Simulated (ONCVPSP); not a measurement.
# Curium: generating and testing an ONCV potential

Task: generate the file, and judge it by its errors in other configurations, its logarithmic derivatives, its ghosts and its cutoff.

The numbers are computed with ONCVPSP 4.0.1 (PW91, scalar-relativistic, spin-unpolarised reference atom).

### Step 1. The design

The settings as typed:

```json
{
  "element": "curium (Cm, Z = 96)",
  "type": "optimised norm-conserving Vanderbilt (ONCV)",
  "frozen core": "[Xe] 4f14 5d10",
  "valence charge": "18",
  "reference configuration": "5f7 6s2 6p6 6d1 7s1 (charge +1)",
  "partial waves": "6s+7s: rc 2.40 bohr, ncon 3, nbas 6, qcut 3.8 1/bohr, 2 projectors; 6p: rc 2.20 bohr, ncon 3, nbas 7, qcut 7.9 1/bohr, 1 projector; 6d: rc 2.55 bohr, ncon 5, nbas 8, qcut 3.3 1/bohr, 2 projectors, debl 3.1 Ha; 5f: rc 1.15 bohr, ncon 4, nbas 8, qcut 9.8 1/bohr, local",
  "local potential": "the f channel",
  "core correction": "Teter function, fcfact 4.25, rcfact 1.65"
}
```

An earlier all-electron run gives the scale for the radii.

All-electron outer shells of the reference configuration (PW91, scalar-relativistic, ld1.x):

| shell | level (eV) | outermost node (bohr) | outermost maximum (bohr) |
| --- | --- | --- | --- |
| 5d | -127.51 | 0.40 | 0.73 |
| 6s | -62.56 | 0.72 | 1.23 |
| 6p | -32.43 | 0.82 | 1.49 |
| 5f | -13.26 | 0.40 | 0.91 |
| 7s | -9.93 | 1.60 | 3.11 |
| 6d | -7.89 | 0.98 | 2.19 |
| 7p | -5.52 | 2.03 | 4.26 |

### Step 2. Generating the potential

Cm.dat reads:

```
# ATOM AND REFERENCE CONFIGURATION
# atsym  z   nc   nv     iexc    psfile
  Cm 96.00   13    5  -109134      upf
#
#   n    l    f
    1    0    2.00
    2    0    2.00
    2    1    6.00
    3    0    2.00
    3    1    6.00
    3    2   10.00
    4    0    2.00
    4    1    6.00
    4    2   10.00
    4    3   14.00
    5    0    2.00
    5    1    6.00
    5    2   10.00
    5    3    7.00
    6    0    2.00
    6    1    6.00
    6    2    1.00
    7    0    1.00
#
# PSEUDOPOTENTIAL AND OPTIMIZATION
# lmax
    3
#
#   l,   rc,      ep,       ncon, nbas, qcut
    0    2.40    0.00    3    6    3.80
    1    2.20    0.00    3    7    7.90
    2    2.55    0.00    5    8    3.30
    3    1.15    0.00    4    8    9.80
#
# LOCAL POTENTIAL
# lloc, lpopt,  rc(5),   dvloc0
    3    5    1.15    0.00
#
# VANDERBILT-KLEINMAN-BYLANDER PROJECTORs
# l, nproj, debl
    0    2    3.10
    1    1    3.20
    2    2    3.10
    3    0    2.00
#
# MODEL CORE CHARGE
# icmod, fcfact, rcfact
    3    4.25    1.65
#
# LOG DERIVATIVE ANALYSIS
# epsh1, epsh2, depsh
   -4.00    5.00    0.02
#
# OUTPUT GRID
# rlmax, drl
    6.00    0.01
#
# TEST CONFIGURATIONS
# ncnf
    4
# nvcnf
#   n    l    f
    5
    5    3    7.00
    6    0    2.00
    6    1    6.00
    6    2    1.00
    7    0    2.00
#
    5
    5    3    7.00
    6    0    2.00
    6    1    6.00
    6    2    1.00
    7    0    0.00
#
    5
    5    3    7.00
    6    0    2.00
    6    1    6.00
    6    2    0.00
    7    0    0.00
#
    5
    5    3    7.00
    6    0    2.00
    6    1    6.00
    6    2    1.00
    7    0    1.50
#
```

Run with:

```bash
$ oncvpsp.x < Cm.dat > Cm.out
```

The output, Cm.out (without the consistency checks and plot data):

```text
ONCVPSP  (Optimized Norm-Conservinng Vanderbilt PSeudopotential)
scalar-relativistic version 4.0.1

#   n    l    f        energy (Ha)
    1    0    2.00    -4.7407081E+03
    2    0    2.00    -9.0140247E+02
    2    1    6.00    -7.3620565E+02
    3    0    2.00    -2.3097222E+02
    3    1    6.00    -1.8562541E+02
    3    2   10.00    -1.4908745E+02
    4    0    2.00    -6.0593252E+01
    4    1    6.00    -4.5821580E+01
    4    2   10.00    -3.1926927E+01
    4    3   14.00    -1.7524378E+01
    5    0    2.00    -1.3996786E+01
    5    1    6.00    -9.3337793E+00
    5    2   10.00    -4.6860513E+00
    5    3    7.00    -4.8737288E-01
    6    0    2.00    -2.2989011E+00
    6    1    6.00    -1.1918956E+00
    6    2    1.00    -2.8982285E-01
    7    0    1.00    -3.6507091E-01

Reference configufation results
  iterations    34
  all-electron total energy (Ha)   -3.12277993D+04

Begin loop to  construct optimized pseudo wave functions
and semi-local pseudopoentials for all angular momenta

Calculating optimized projector #   1

 for l=   0

    Fraction of norm inside rc  0.981091
    Optimizing pswf for qcut=   3.80 a_B^-1,  ecut=   7.24 Ha
    Residual kinetic energy error=  4.76D-05 Ha

    Energy error per electron        Cutoff
         Ha          eV             Ha
         0.01000     0.27211        2.91
         0.00100     0.02721        3.82
         0.00010     0.00272        5.64
         0.00001     0.00027       19.32

Calculating optimized projector #   2

 for l=   0

    Fraction of norm inside rc  0.137887
    Optimizing pswf for qcut=   3.80 a_B^-1,  ecut=   7.24 Ha
    Residual kinetic energy error=  3.05D-04 Ha

    Energy error per electron        Cutoff
         Ha          eV             Ha
         0.01000     0.27211        2.52
         0.00100     0.02721        4.85
         0.00010     0.00272       13.04
         0.00001     0.00027       24.36

Calculating optimized projector #   1

 for l=   1

    Fraction of norm inside rc  0.836781
    Optimizing pswf for qcut=   7.89 a_B^-1,  ecut=  31.15 Ha
    Residual kinetic energy error=  7.24D-09 Ha

    Energy error per electron        Cutoff
         Ha          eV             Ha
         0.01000     0.27211       13.37
         0.00100     0.02721       18.11
         0.00010     0.00272       21.59
         0.00001     0.00027       24.59

   Wellstate for l =  2  n =  9
     eigenvalue =   2.8102
     asymptotic potential =   3.3102
     half-point radius =  4.6494

Calculating optimized projector #   1

 for l=   2

    Fraction of norm inside rc  0.478202
    Optimizing pswf for qcut=   3.30 a_B^-1,  ecut=   5.45 Ha
    Residual kinetic energy error=  1.25D-03 Ha

    Energy error per electron        Cutoff
         Ha          eV             Ha
         0.01000     0.27211        4.08
         0.00100     0.02721        5.55
         0.00010     0.00272       10.27
         0.00001     0.00027       19.77

Calculating optimized projector #   2

 for l=   2

    Fraction of norm inside rc  0.137494
    Optimizing pswf for qcut=   3.30 a_B^-1,  ecut=   5.45 Ha
    Residual kinetic energy error=  4.90D-02 Ha

    Energy error per electron        Cutoff
         Ha          eV             Ha
         0.01000     0.27211        6.20
         0.00100     0.02721        7.93
         0.00010     0.00272       22.18
         0.00001     0.00027       38.91

Calculating optimized projector #   1

 for l=   3

    Fraction of norm inside rc  0.530389
    Optimizing pswf for qcut=   9.80 a_B^-1,  ecut=  47.99 Ha
    Residual kinetic energy error=  1.07D-02 Ha

    Energy error per electron        Cutoff
         Ha          eV             Ha
         0.01000     0.27211       48.63
         0.00100     0.02721      172.29
         0.00010     0.00272      207.88
         0.00001     0.00027      271.73

Construct Vanderbilt / Kleinmman-Bylander projectors

B matrix Hermiticity error, ll=   0
   1   2    2.3860E-04

  Orthonormal projector coefficients  1.5562E+01  1.5905E+00

B matrix Hermiticity error, ll=   2
   1   2    1.6035E-04

  Orthonormal projector coefficients  9.2114E+00  7.2294E-01

Model core correction analysis
  based on d2Exc/dn_idn_j

d2excae - all-electron derivatives

   -1.564777D-02   -1.517238D-02   -1.139798D-02   -4.708864D-03
   -2.505774D-03
   -1.517224D-02   -2.179484D-02   -1.735052D-02   -5.363746D-03
   -1.746399D-03
   -1.139780D-02   -1.735047D-02   -1.949146D-02   -1.086971D-02
   -4.275647D-03
   -4.708535D-03   -5.363538D-03   -1.086912D-02   -2.017501D-02
   -2.149049D-02
   -2.504805D-03   -1.745838D-03   -4.272974D-03   -2.148984D-02
   -3.178244D-02

d2excps - pseudofunction derivatives with no core correction

   -3.009497D-02   -2.640892D-02   -1.520375D-02   -5.407523D-03
   -3.449696D-03
   -2.640792D-02   -3.277971D-02   -1.639196D-02   -5.370426D-03
   -3.420605D-03
   -1.520366D-02   -1.639183D-02   -2.141649D-02   -1.146249D-02
   -4.192579D-03
   -5.407214D-03   -5.370218D-03   -1.146192D-02   -2.031199D-02
   -2.152715D-02
   -3.448784D-03   -3.420300D-03   -4.189895D-03   -2.152649D-02
   -3.200944D-02

rms 2nd derivative error    5.002224E-03

rmatch, rhocmatch    1.0577    9.5170

Teter function model core charge with specified parameters

d2excps - pseudofunction derivatives with core correction

   -1.686916D-02   -1.532433D-02   -1.039626D-02   -4.476037D-03
   -2.582993D-03
   -1.532432D-02   -1.560781D-02   -1.132884D-02   -4.316782D-03
   -1.722529D-03
   -1.039619D-02   -1.132875D-02   -1.606234D-02   -9.958645D-03
   -4.050056D-03
   -4.475769D-03   -4.316587D-03   -9.958119D-03   -1.953050D-02
   -2.132203D-02
   -2.582044D-03   -1.721992D-03   -4.047450D-03   -2.132135D-02
   -3.161159D-02

rms 2nd derivative error    2.286320E-03

Pseudoatom total energy  -97.216136

Diagnostic tests using Vanderbilt-Kleinman-Bylander pseudopotentials
  1 or more projectors used as specified by nproj input data

   l    rcore       rmatch      e in        delta e   norm test  slope test

   0   2.4004725   2.4733561  -2.2989011   0.0000185   1.0010844   1.0010766
   0   2.4004725   2.4733561  -0.3650709   0.0000108   1.0000534   0.9999500

   1   2.2076235   2.2746517  -1.1918956  -0.0000044   0.9999961   1.0000007

   2   2.5637432   2.6415840  -0.2898229   0.0000003   1.0000204   1.0000231
   2   2.5637432   2.6415840   2.8101771   0.0000474   1.0004138   1.0004138

   3   1.1501252   1.1850455  -0.4873729   0.0000516   1.0000152   0.9999409

 Testing for bound ghosts
   n   l    E NL Schr. Eq   E Basis Diag.   E Cutoff

       0                       -2.397279     22.53  WARNING - GHOST(-)
   1   0       -2.298883       -2.258719     22.53
   2   0       -0.365060       -0.353159     22.53

       1                       -4.001869     31.92  WARNING - GHOST(-)
   2   1       -1.191900       -1.190463     31.92

   3   2       -0.289823       -0.287954     52.31

 Testing for highly-localized positive-energy ghosts
       l    <radius>/rc     E Basis Diag.   E Cutoff

       2        0.616619        3.395985     52.31  WARNING - GHOST(+)

Test configuration 0

   n   l     f        eae           eps        diff
   1   0  2.0000-4740.70808321
   2   0  2.0000 -901.40247414
   2   1  6.0000 -736.20565164
   3   0  2.0000 -230.97222193
   3   1  6.0000 -185.62541409
   3   2 10.0000 -149.08744958
   4   0  2.0000  -60.59325209
   4   1  6.0000  -45.82157963
   4   2 10.0000  -31.92692708
   4   3 14.0000  -17.52437842
   5   0  2.0000  -13.99678601
   5   1  6.0000   -9.33377931
   5   2 10.0000   -4.68605130
   5   3  7.0000   -0.48737288   -0.48732130    5.16D-05
   6   0  2.0000   -2.29890110   -2.29888262    1.85D-05
   6   1  6.0000   -1.19189564   -1.19190002   -4.38D-06
   6   2  1.0000   -0.28982285   -0.28982256    2.88D-07
   7   0  1.0000   -0.36507091   -0.36506014    1.08D-05

    Total energies and differences
      AE_ref= -3.12277993D+04  AE_tst= -3.12277993D+04  dif=  0.00D+00
      PS_ref= -9.72161357D+01  PS_tst= -9.72161357D+01  dif= -1.56D-13
      PSP excitation error=  1.56D-13

Test configuration 1

psatom: WARNING lschvkbb convergence error n,l,iter=   1   0  12
ea(ii),et,emin,emax -2.247890E+00 -2.341901E+00 -2.341901E+00 -2.341901E+00
run_config: WARNING for fully non-local PS atom, stg. 1
 WARNING no output for configuration 2

Test configuration 2

   n   l     f        eae           eps        diff
   1   0  2.0000-4740.98494183
   2   0  2.0000 -901.67786878
   2   1  6.0000 -736.48105827
   3   0  2.0000 -231.24688738
   3   1  6.0000 -185.90007585
   3   2 10.0000 -149.36209899
   4   0  2.0000  -60.86802589
   4   1  6.0000  -46.09635301
   4   2 10.0000  -32.20167278
   4   3 14.0000  -17.79905255
   5   0  2.0000  -14.27142709
   5   1  6.0000   -9.60849066
   5   2 10.0000   -4.96084352
   5   3  7.0000   -0.76140766   -0.76717513   -5.77D-03
   6   0  2.0000   -2.57440336   -2.57990696   -5.50D-03
   6   1  6.0000   -1.46529172   -1.46071793    4.57D-03
   6   2  1.0000   -0.53588147   -0.53421643    1.67D-03

    Total energies and differences
      AE_ref= -3.12277993D+04  AE_tst= -3.12273265D+04  dif=  4.73D-01
      PS_ref= -9.72161357D+01  PS_tst= -9.67399638D+01  dif=  4.76D-01
      PSP excitation error= -3.35D-03

Test configuration 3

   n   l     f        eae           eps        diff
   1   0  2.0000-4741.35877766
   2   0  2.0000 -902.05242756
   2   1  6.0000 -736.85566078
   3   0  2.0000 -231.61899791
   3   1  6.0000 -186.27214635
   3   2 10.0000 -149.73449159
   4   0  2.0000  -61.23983601
   4   1  6.0000  -46.46816626
   4   2 10.0000  -32.57350463
   4   3 14.0000  -18.17065565
   5   0  2.0000  -14.64274245
   5   1  6.0000   -9.98006052
   5   2 10.0000   -5.33322162
   5   3  7.0000   -1.13092086   -1.13551120   -4.59D-03
   6   0  2.0000   -2.94714055   -2.95113227   -3.99D-03
   6   1  6.0000   -1.82766372   -1.82491303    2.75D-03

    Total energies and differences
      AE_ref= -3.12277993D+04  AE_tst= -3.12266348D+04  dif=  1.16D+00
      PS_ref= -9.72161357D+01  PS_tst= -9.60491157D+01  dif=  1.17D+00
      PSP excitation error= -2.49D-03

Test configuration 4

psatom: WARNING lschvkbb convergence error n,l,iter=   1   0  14
ea(ii),et,emin,emax -2.254516E+00 -2.364012E+00 -2.364012E+00 -2.364012E+00
run_config: WARNING for fully non-local PS atom, stg. 1
 WARNING no output for configuration 5
```

It took 6.5 s on 1 thread, shared host.

Partial waves on a coarse radial grid (AE all-electron, PS pseudo):

| r (bohr) | 6p AE | 6p PS | 6d AE | 6d PS |
| --- | --- | --- | --- | --- |
| 0.128 | -0.1727 | 0.0011 | -0.0522 | 0.0007 |
| 0.255 | 0.3273 | 0.0092 | 0.1825 | 0.0053 |
| 0.382 | -0.0740 | 0.0360 | 0.0081 | 0.0172 |
| 0.510 | -0.4512 | 0.0949 | -0.2105 | 0.0392 |
| 0.638 | -0.4221 | 0.1927 | -0.2840 | 0.0728 |
| 0.765 | -0.1401 | 0.3245 | -0.2268 | 0.1177 |
| 0.893 | 0.2062 | 0.4777 | -0.0988 | 0.1733 |
| 1.020 | 0.5038 | 0.6293 | 0.0500 | 0.2369 |
| 1.148 | 0.7190 | 0.7602 | 0.1942 | 0.3062 |
| 1.275 | 0.8480 | 0.8530 | 0.3187 | 0.3767 |
| 1.402 | 0.9070 | 0.9020 | 0.4205 | 0.4449 |
| 1.530 | 0.9135 | 0.9090 | 0.5003 | 0.5072 |
| 1.658 | 0.8831 | 0.8812 | 0.5593 | 0.5595 |
| 1.785 | 0.8300 | 0.8297 | 0.6005 | 0.5992 |
| 1.912 | 0.7639 | 0.7640 | 0.6270 | 0.6262 |
| 2.040 | 0.6915 | 0.6915 | 0.6418 | 0.6416 |
| 2.168 | 0.6181 | 0.6181 | 0.6469 | 0.6469 |
| 2.295 | 0.5476 | 0.5476 | 0.6446 | 0.6446 |
| 2.422 | 0.4814 | 0.4814 | 0.6365 | 0.6365 |
| 2.550 | 0.4200 | 0.4200 | 0.6238 | 0.6238 |
| 2.678 | 0.3645 | 0.3645 | 0.6077 | 0.6077 |
| 2.805 | 0.3153 | 0.3153 | 0.5893 | 0.5893 |
| 2.932 | 0.2718 | 0.2718 | 0.5691 | 0.5690 |
| 3.060 | 0.2332 | 0.2332 | 0.5474 | 0.5474 |
| 3.188 | 0.1996 | 0.1996 | 0.5250 | 0.5250 |
| 3.315 | 0.1706 | 0.1706 | 0.5023 | 0.5023 |

Densities times 4π (e/bohr³); a dash where the program caps the true core:

| r (bohr) | pseudo valence | true core | model core |
| --- | --- | --- | --- |
| 0.128 | 3.489 | – | 39.76 |
| 0.382 | 5.236 | – | 34.74 |
| 0.638 | 13.17 | – | 26.36 |
| 0.893 | 12.65 | 26.73 | 17.28 |
| 1.148 | 8.211 | 5.249 | 9.648 |
| 1.402 | 5.252 | 0.9414 | 4.503 |
| 1.658 | 3.052 | 0.164 | 1.675 |
| 1.912 | 1.652 | 0.02907 | 0.4704 |
| 2.168 | 0.8683 | 0.00516 | 0.08393 |
| 2.422 | 0.4688 | 0.0009413 | 0.005825 |
| 2.678 | 0.2652 | 0.0001713 | 0.0001552 |
| 2.932 | 0.1603 | 3.193e-05 | 0.0008443 |
| 3.188 | 0.102 | 5.957e-06 | 0.00029 |

### Step 3. The configuration tests of the same run

2 tests gave no usable energy difference (5f7 6s2 6p6 6d1 7s2; 5f7 6s2 6p6 6d1 7s1.5).

Energies count from the reference configuration 5f7 6s2 6p6 6d1 7s1; the error is all-electron less pseudo.

```tsv
valence configuration	charge	ΔE all-electron (eV)	error AE − PS (meV)
5f7 6s2 6p6 6d1 7s0	+2	12.866	-91
5f7 6s2 6p6 6d0 7s0	+3	31.688	-68
```

### Step 4. Logarithmic derivatives

Taken from the files of the generation run. The phase is arctan(r·R′/R) of the radial function R, unwrapped, with energies in Ha. A pole is an energy at which the radial function vanishes at the test radius. The pseudo phase is shifted by a multiple of π to meet the all-electron one at the reference energy. Levels narrower than the energy grid can be missing from the poles. Where the grid stepped over a known ghost or core level, its pole and its step of π were put in at the level's energy. The last column is the largest difference on the grid between −0.5 and +0.5 Ha.

```tsv
channel	radius (bohr)	reference (Ha)	poles AE	poles PS	window around the reference with phases within 0.05 rad (Ha)	largest difference near zero (rad)
s	2.43	-0.37	-2.19, 2.41	-2.40, -2.19, 2.31	-2.4 to 3.4	0.001
p	2.23	-1.19	-0.62	-0.62, 4.69	below 1.2	0.003
d	2.59	-0.29	0.51, 4.74	0.51, 4.83	below 3.3	0.001
f	1.16	-0.49	2.76	2.99	the whole range	0.002
```

Phases (rad) along the scan:

| E (Ha) | p AE | p PS | f AE | f PS |
| --- | --- | --- | --- | --- |
| -3.98 | 1.335 | 1.362 | 0.960 | 0.974 |
| -3.50 | 1.301 | 1.303 | 0.855 | 0.870 |
| -3.02 | 1.250 | 1.251 | 0.699 | 0.718 |
| -2.54 | 1.152 | 1.153 | 0.463 | 0.483 |
| -2.06 | 0.890 | 0.892 | 0.111 | 0.129 |
| -1.58 | -0.367 | -0.367 | -0.324 | -0.314 |
| -1.10 | -1.344 | -1.344 | -0.713 | -0.710 |
| -0.62 | -1.570 | -1.570 | -0.985 | -0.985 |
| -0.14 | -1.688 | -1.688 | -1.163 | -1.163 |
| 0.34 | -1.798 | -1.801 | -1.284 | -1.282 |
| 0.82 | -1.964 | -1.977 | -1.371 | -1.367 |
| 1.30 | -2.373 | -2.444 | -1.437 | -1.430 |
| 1.78 | -3.521 | -3.683 | -1.489 | -1.480 |
| 2.26 | -4.223 | -4.289 | -1.532 | -1.520 |
| 2.74 | -4.445 | -4.482 | -1.569 | -1.555 |
| 3.22 | -4.547 | -4.575 | -1.603 | -1.585 |
| 3.70 | -4.607 | -4.633 | -1.635 | -1.613 |
| 4.18 | -4.649 | -4.675 | -1.666 | -1.638 |
| 4.66 | -4.682 | -4.710 | -1.697 | -1.663 |

### Step 5. Convergence and ghost test

From the same output: the cutoffs (Ha) at which the residual kinetic energy of the hardest occupied pseudo-wave falls to 1 and 0.1 mHa per electron are 172 Ha and 208 Ha.

The program's own ghost test: GHOST(-) flagged for s at -65.2 eV, p at -108.9 eV; GHOST(+) flagged for d at 92.4 eV.

Cutoff (Ha) at which the first wave of each channel reaches a given error (Ha per electron):

| error | s | p | d | f |
| --- | --- | --- | --- | --- |
| 1.0e-02 | 2.9 | 13.4 | 4.1 | 48.6 |
| 3.2e-03 | 3.4 | 15.8 | 4.8 | 79.8 |
| 1.0e-03 | 3.8 | 18.1 | 5.5 | 172.3 |
| 3.2e-04 | 4.3 | 19.9 | 6.8 | 194.2 |
| 1.0e-04 | 5.6 | 21.6 | 10.3 | 207.9 |
| 3.2e-05 | 11.7 | 23.1 | 13.1 | 224.0 |
| 1.0e-05 | 19.3 | 24.6 | 19.8 | 271.7 |

### Step 6. What came out

```
                                                quantity                                                value
  cutoffs for 1 and 0.1 mHa per electron, occupied waves                                    172 Ha and 208 Ha
                                            bound ghosts                      s at -65.23 eV, p at -108.90 eV
                                          GHOST(+) flags                                           d at 92 eV
                            largest test error (AE − PS)  -91 meV, for 5f7 6s2 6p6 6d1 7s0 (2 tests unsolved)
largest phase difference near zero energy, channels read                                            0.003 rad
 rms error of d²Exc/dn², without and with the model core                                    5.00 and 2.29 mHa
```

**Reading.** A bound ghost (s, p) makes it unfit for use: electrons can fall into a state that the atom doesn't have. By total energies transferability is fair where solved: the largest error is 91 meV on 12.9 eV, for 5f7 6s2 6p6 6d1 7s0. Of the tests 2 gave no usable energy difference, which is a warning in itself. The potential is very hard: the looser tolerance needs 172 Ha. At the looser tolerance the 5f wave is the slowest; 6p needs 18 Ha. Near zero energy the phases of the channels with partial waves agree within 0.003 rad. The pseudo curves have a pole with no partner nearby in the atom's: s at -2.40 Ha. The program also flags highly localised states, GHOST(+) (d). These are tests on the free atom; a crystal test is still owed.
